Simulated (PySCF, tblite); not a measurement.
# C3H8GeO2Si: geometry, infrared bands and NMR shifts

Wanted: the infrared bands and NMR shifts of C3H8GeO2Si (`O=[C]1C[C@H](O[SiH3])[GeH2]1`), by calculation.

The runs use tblite 0.8.0 and PySCF 2.14.0, with density-fitted response routines of our own; the level of theory stands in each step. All values are computed, except where a source is named. Atoms are numbered from 0 throughout.

## (1) The starting structure

15 atoms, charge 0, multiplicity 1; geometry from: force field or distance geometry start.

Bonds of the start (Å): O0–C1 1.21, C1–C2 1.54, C2–C3 1.51, C3–O4 1.40, O4–Si5 1.73, C3–Ge6 1.88, Ge6–C1 1.94, C2–H7 1.11, C2–H8 1.11, C3–H9 1.13, Si5–H10 1.47, Si5–H11 1.48, Si5–H12 1.46, Ge6–H13 1.55, Ge6–H14 1.54.

## (2) Optimising the geometry with GFN2-xTB

The job: settings as JSON, then the geometry in Å.

```
{"job": {"kind": "relax", "xc": "GFN2-xTB", "basis": "xTB"}, "charge": 0, "multiplicity": 1}
O     -2.828100     1.845800     0.538000
C     -1.955100     1.029400     0.377800
C     -0.423700     1.003600     0.571200
C     -0.060800    -0.406000     0.165900
O      0.689700    -0.472100    -1.008600
Si     2.369200    -0.354700    -0.628500
Ge    -1.860600    -0.825400    -0.190600
H     -0.163400     1.212000     1.632700
H      0.043000     1.761000    -0.095000
H      0.313400    -1.045800     1.017800
H      2.626500     0.872100     0.141500
H      2.780200    -1.528800     0.165200
H      3.153100    -0.312500    -1.858900
H     -2.499800    -1.790900     0.841900
H     -2.187900    -0.979700    -1.692200
```

The run is started by

```
OMP_NUM_THREADS=1 python probes_run.py task.json out
```

The driver reads the jobs from task.json and runs them one after another.

The log of the run:

```text
step      E/eV     max force
  0    -605.55742    3.566
  1    -605.88467    1.744
  2    -606.01443    1.355
  3    -606.07681    1.031
  4    -606.13834    0.615
  5    -606.18285    0.476
  6    -606.21804    0.503
  7    -606.25499    0.510
  8    -606.28519    0.368
  9    -606.30824    0.337
 10    -606.32579    0.310
 11    -606.34028    0.308
 12    -606.35122    0.302
 13    -606.35845    0.195
 14    -606.36272    0.157
 15    -606.36566    0.142
 16    -606.36867    0.187
 17    -606.37207    0.170
 18    -606.37527    0.156
 19    -606.37806    0.137
 20    -606.38082    0.158
 21    -606.38395    0.183
 22    -606.38750    0.157
 23    -606.39110    0.142
 24    -606.39401    0.111
 25    -606.39610    0.123
 26    -606.39794    0.114
 27    -606.39963    0.091
 28    -606.40084    0.072
 29    -606.40159    0.066
 30    -606.40219    0.054
 31    -606.40289    0.086
 32    -606.40377    0.104
 33    -606.40471    0.088
 34    -606.40557    0.073
 35    -606.40640    0.076
 36    -606.40729    0.075
 37    -606.40813    0.074
 38    -606.40880    0.057
 39    -606.40936    0.063
 40    -606.40989    0.065
 41    -606.41041    0.059
 42    -606.41092    0.064
 43    -606.41142    0.061
 44    -606.41203    0.059
 45    -606.41281    0.079
 46    -606.41355    0.074
 47    -606.41407    0.055
 48    -606.41445    0.055
 49    -606.41481    0.055
 50    -606.41516    0.055
 51    -606.41542    0.037
 52    -606.41561    0.033
 53    -606.41579    0.042
 54    -606.41602    0.045
 55    -606.41625    0.045
 56    -606.41641    0.023
 57    -606.41648    0.022
 58    -606.41654    0.018
 59    -606.41659    0.024
 60    -606.41664    0.018
 61    -606.41668    0.015
 62    -606.41670    0.014
 63    -606.41672    0.013
 64    -606.41675    0.017
 65    -606.41678    0.015
 66    -606.41681    0.021
 67    -606.41684    0.020
 68    -606.41689    0.019
 69    -606.41695    0.024
 70    -606.41704    0.029
 71    -606.41713    0.026
 72    -606.41720    0.022
 73    -606.41727    0.022
 74    -606.41734    0.025
 75    -606.41743    0.031
 76    -606.41752    0.028
 77    -606.41759    0.024
 78    -606.41765    0.022
 79    -606.41770    0.020
 80    -606.41776    0.019
 81    -606.41781    0.016
 82    -606.41785    0.016
 83    -606.41790    0.019
 84    -606.41795    0.027
 85    -606.41801    0.024
 86    -606.41805    0.015
 87    -606.41807    0.015
 88    -606.41809    0.016
 89    -606.41812    0.026
 90    -606.41817    0.026
 91    -606.41820    0.015
 92    -606.41822    0.006
```

The steps of the relaxation: (not every step is listed)

```
step  energy from step 0 (eV)  largest force (eV/Å)
   0                   0.0000                3.5664
   1                  -0.3273                1.7435
   2                  -0.4570                1.3554
   3                  -0.5194                1.0309
   4                  -0.5809                0.6149
   5                  -0.6254                0.4758
   6                  -0.6606                0.5032
   7                  -0.6976                0.5103
   8                  -0.7278                0.3675
  15                  -0.8082                0.1420
  22                  -0.8301                0.1566
  29                  -0.8442                0.0661
  36                  -0.8499                0.0747
  43                  -0.8540                0.0610
  50                  -0.8577                0.0554
  57                  -0.8591                0.0220
  64                  -0.8593                0.0166
  71                  -0.8597                0.0256
  78                  -0.8602                0.0218
  85                  -0.8606                0.0239
  87                  -0.8606                0.0151
  88                  -0.8607                0.0159
  89                  -0.8607                0.0264
  90                  -0.8608                0.0260
  91                  -0.8608                0.0148
  92                  -0.8608                0.0061
```

Close pairs (by a distance rule), those that changed most:

```
   bond  before (Å)  after (Å)  change (Å)
 C3–Ge6       1.882      2.035      +0.153
 O4–Si5       1.726      1.623      -0.103
 C1–Ge6       1.942      2.039      +0.096
  C3–H9       1.129      1.094      -0.036
Ge6–H14       1.545      1.510      -0.035
  C1–C2       1.544      1.512      -0.031
Ge6–H13       1.551      1.521      -0.031
  C2–C3       1.511      1.541      +0.030
```

The end geometry stands in the next job.

## (3) Harmonic vibrations with GFN2-xTB

The job: settings as JSON, then the geometry in Å.

```
{"job": {"kind": "ir", "xc": "GFN2-xTB", "basis": "xTB"}, "charge": 0, "multiplicity": 1}
O     -2.781474     1.899992     0.680114
C     -1.973330     1.058148     0.438825
C     -0.479454     1.063434     0.674430
C     -0.075119    -0.384442     0.336462
O      0.841912    -0.458263    -0.719999
Si     2.462155    -0.383505    -0.651218
Ge    -1.956379    -0.847452    -0.285521
H     -0.227350     1.380236     1.686839
H     -0.010971     1.760670    -0.023227
H      0.318475    -0.909325     1.211544
H      2.916752     0.909154    -0.125447
H      2.979007    -1.436784     0.228108
H      2.758834    -0.578355    -2.059521
H     -2.740292    -1.979194     0.360794
H     -2.037179    -1.086324    -1.774096
```

The log of the run:

```text
mode    cm-1     km/mol
  1     -29.7      4.88
  2      38.0      0.26
  3     106.5      0.45
  4     136.3      0.82
  5     181.2      2.68
  6     236.9     11.34
  7     282.2      7.11
  8     344.0      3.92
  9     387.4      7.82
 10     449.9    124.04
 11     469.4    109.26
 12     484.8      4.12
 13     596.4     48.07
 14     604.2     86.31
 15     608.5     48.98
 16     671.5     36.12
 17     739.7    183.36
 18     758.7    117.60
 19     800.6    317.12
 20     801.8    260.29
 21     837.1    208.42
 22     857.8    189.34
 23     976.5     88.93
 24     986.6      5.66
 25    1058.6     13.58
 26    1122.8    156.44
 27    1158.9     64.23
 28    1227.0     15.67
 29    1293.6     12.14
 30    1397.6     19.29
 31    1793.4    486.79
 32    1837.2    278.66
 33    1947.4    465.59
 34    2207.8    375.67
 35    2241.8    193.45
 36    2358.2    244.30
 37    2896.2     48.38
 38    2970.0      7.13
 39    2981.1      9.57
```

Hardware: 1 thread of Arm Neoverse N1, shared host.

Which atoms move in the most intense modes:

```
cm⁻¹  km/mol                                   atoms
 801   317.1            H13 14 %, H12 13 %, H10 12 %
 802   260.3  H10 21 %, H13 19 %, H14 18 %, H11 16 %
 837   208.4                      H11 44 %, H10 44 %
1793   486.8              H13 34 %, C1 34 %, O0 23 %
1837   278.7              H13 48 %, C1 27 %, O0 16 %
1947   465.6                      H14 82 %, H13 17 %
2208   375.7                      H10 68 %, H11 28 %
2358   244.3                                H12 97 %
```

## (4) Nuclear shieldings: PBE0/pcSseg-1

Settings changed since step 3:

```diff
@@ -1,2 +1,2 @@
-{"job": {"kind": "ir", "xc": "GFN2-xTB", "basis": "xTB"}, "charge": 0, "multiplicity": 1}
+{"job": {"kind": "nmr", "xc": "PBE0", "basis": "pcSseg-1"}, "charge": 0, "multiplicity": 1}
 O     -2.781474     1.899992     0.680114
```

With the program's defaults for keys left out, this is: GIAO PBE0/pcSseg-1 NMR shielding, non-relativistic, gas phase.

The log of the run:

```text
coarse grid: 59504 points
cycle   1  E = -2634.8811568210  dE =  3.073e-01  |g| = 1.269e+00  |ddm| = 3.766e+00
cycle   2  E = -2634.1968188588  dE =  6.843e-01  |g| = 2.229e+00  |ddm| = 2.647e+00
cycle   3  E = -2635.0624555332  dE = -8.656e-01  |g| = 4.227e-01  |ddm| = 2.174e+00
cycle   4  E = -2635.0912416740  dE = -2.879e-02  |g| = 1.447e-01  |ddm| = 3.760e-01
cycle   5  E = -2635.0943741794  dE = -3.133e-03  |g| = 4.724e-02  |ddm| = 1.398e-01
cycle   6  E = -2635.0947880040  dE = -4.138e-04  |g| = 1.060e-02  |ddm| = 4.341e-02
cycle   7  E = -2635.0948058299  dE = -1.783e-05  |g| = 3.022e-03  |ddm| = 1.220e-02
cycle   8  E = -2635.0948078597  dE = -2.030e-06  |g| = 7.157e-04  |ddm| = 3.568e-03
final grid: 123984 points
cycle   9  E = -2635.0948288493  dE =  1.045e-07  |g| = 1.143e-03  |ddm| = 2.392e-03
cycle  10  E = -2635.0948282824  dE =  5.669e-07  |g| = 2.098e-03  |ddm| = 2.843e-03
cycle  11  E = -2635.0948291048  dE = -8.224e-07  |g| = 2.516e-04  |ddm| = 1.772e-03
cycle  12  E = -2635.0948291201  dE = -1.527e-08  |g| = 2.837e-05  |ddm| = 2.242e-04
cycle  13  E = -2635.0948291202  dE = -1.251e-10  |g| = 6.777e-06  |ddm| = 2.520e-05
converged SCF energy = -2635.0948291202

GIAO shielding tensors (ppm)
atom      isotropic    diamagn.    paramagn.     s11        s22        s33       span
  0 O     -481.985     395.160    -877.145  -1260.973   -458.330    273.349   1534.322
  1 C      -48.785     252.541    -301.326   -115.467    -96.663     65.775    181.241
  2 C      116.391     253.556    -137.165     80.561    126.352    142.261     61.700
  3 C      119.435     245.139    -125.704     80.662    108.047    169.597     88.934
  4 O      304.349     397.234     -92.886    240.868    309.605    362.573    121.705
  5 Si     386.569     880.542    -493.973    337.518    352.592    469.596    132.078
  6 Ge    1388.392    2754.565   -1366.173   1100.523   1324.053   1740.599    640.076
  7 H       28.019      30.560      -2.540     24.157     27.495     32.406      8.249
  8 H       28.150      31.123      -2.974     24.304     28.589     31.555      7.251
  9 H       26.947      31.355      -4.408     23.608     26.047     31.186      7.578
 10 H       26.835      29.792      -2.957     23.269     25.591     31.645      8.376
 11 H       26.825      29.436      -2.611     23.581     25.234     31.661      8.080
 12 H       26.895      29.557      -2.662     23.087     25.267     32.331      9.245
 13 H       25.967      27.757      -1.790     20.035     21.835     36.030     15.995
 14 H       26.095      28.119      -2.025     20.835     22.173     35.277     14.442
```

It took 62 s on 1 thread of Arm Neoverse N1, shared host; peak memory 0.99 GiB.

Shifts follow as δ = σ(reference) − σ, with reference shieldings (ppm) from runs at the same level and on the same kind of geometry: ¹H TMS 31.72, ¹³C TMS 186.9, ²⁹Si TMS 349.2, ¹⁷O H2O 336.1, ⁷³Ge GeMe4 1331. The references are single molecules in the gas phase, so shifts against H2O, NH3, PH3, H3PO4 or CFCl3 are not on the usual liquid scales and can be off by tens of ppm. Atoms listed in one row are averaged.

```
        atoms                                                  environment  σ (ppm)  δ (ppm)
           C1                                              carbonyl carbon    -48.8    235.7
           C2                                      sp3 CH2 α to a carbonyl    116.4     70.5
           C3                                    sp3 CH bonded to Ge and O    119.4     67.5
          H13  hydrogen on a germanium bonded to 2 C, in a 4-membered ring    25.97     5.75
          H14  hydrogen on a germanium bonded to 2 C, in a 4-membered ring    26.09     5.62
H10, H11, H12                            hydrogen on a silicon bonded to O    26.85     4.87
           H9                     hydrogen on an sp3 CH bonded to Ge and O    26.95     4.77
           H7                       hydrogen on an sp3 CH2 α to a carbonyl    28.02     3.70
           H8                       hydrogen on an sp3 CH2 α to a carbonyl    28.15     3.57
           O0                                              carbonyl oxygen   -482.0    818.1
           O4                                       oxygen bonded to C, Si    304.3     31.7
          Si5                                     silicon bonded to O, 3 H    386.6    -37.4
          Ge6           germanium bonded to 2 C, 2 H, in a 4-membered ring     1388      -57
```

The run also stored atomic charges by several schemes (e):

```
atoms  Mulliken    IAO  Hirshfeld  ESP fit
   O0     -0.31  -0.35      -0.22    -0.43
   C1      0.02   0.21       0.09     0.47
   C2     -0.14  -0.35      -0.09    -0.40
   C3     -0.20  -0.13      -0.03     0.20
   O4     -0.62  -0.64      -0.23    -0.47
  Si5      0.70   0.87       0.38     0.64
  Ge6      0.46   0.48       0.31     0.06
```

Mayer bond orders: O0–C1 2.03, C1–C2 0.90, C2–C3 0.94, C3–O4 0.81, O4–Si5 0.96, C3–Ge6 0.86, Ge6–C1 0.84.

Ring of atoms C1, C2, C3, Ge6: NICS(0) 9.4, NICS(1) 0.2, NICS(1)zz 2.5 ppm (means of both faces; NICS(1) differs between them: -1.1 and 1.5).

The two faces differ (NICS(1)zz 5.2 and -0.3 ppm).

## (5) Outcome

```
                                                              quantity                                   value
                             strongest single infrared mode (GFN2-xTB)                   1793 cm⁻¹, 487 km/mol
                                          zero-point energy (GFN2-xTB)                           58.4 kcal/mol
                                ¹³C shifts against TMS (PBE0/pcSseg-1)                   235.7, 70.5, 67.5 ppm
¹H shifts against TMS (PBE0/pcSseg-1, means over atoms taken as alike)  5.75, 5.62, 4.87, 4.77, 3.70, 3.57 ppm
                                ¹⁷O shifts against H2O (PBE0/pcSseg-1)                         818.1, 31.7 ppm
                               ²⁹Si shifts against TMS (PBE0/pcSseg-1)                               -37.4 ppm
                             ⁷³Ge shifts against GeMe4 (PBE0/pcSseg-1)                                 -57 ppm
```

Over 92 steps the energy fell by 0.861 eV; of the close pairs, C3–Ge6 changed most, 1.882 to 2.035 Å. The lowest mode is imaginary (30i cm⁻¹), so the xTB geometry is not a minimum. The strongest single mode, at 1793 cm⁻¹, is carried by H13, C1, O0. Unscaled tight-binding wavenumbers are off by several per cent, some by more. Its intensities can rank the bands wrongly. At PBE0/pcSseg-1: Shielding is most anisotropic at O0 (span 1534 ppm, paramagnetic term -877 ppm). Spin-orbit coupling is left out, which matters for shieldings and couplings at and beside the heavy atoms.
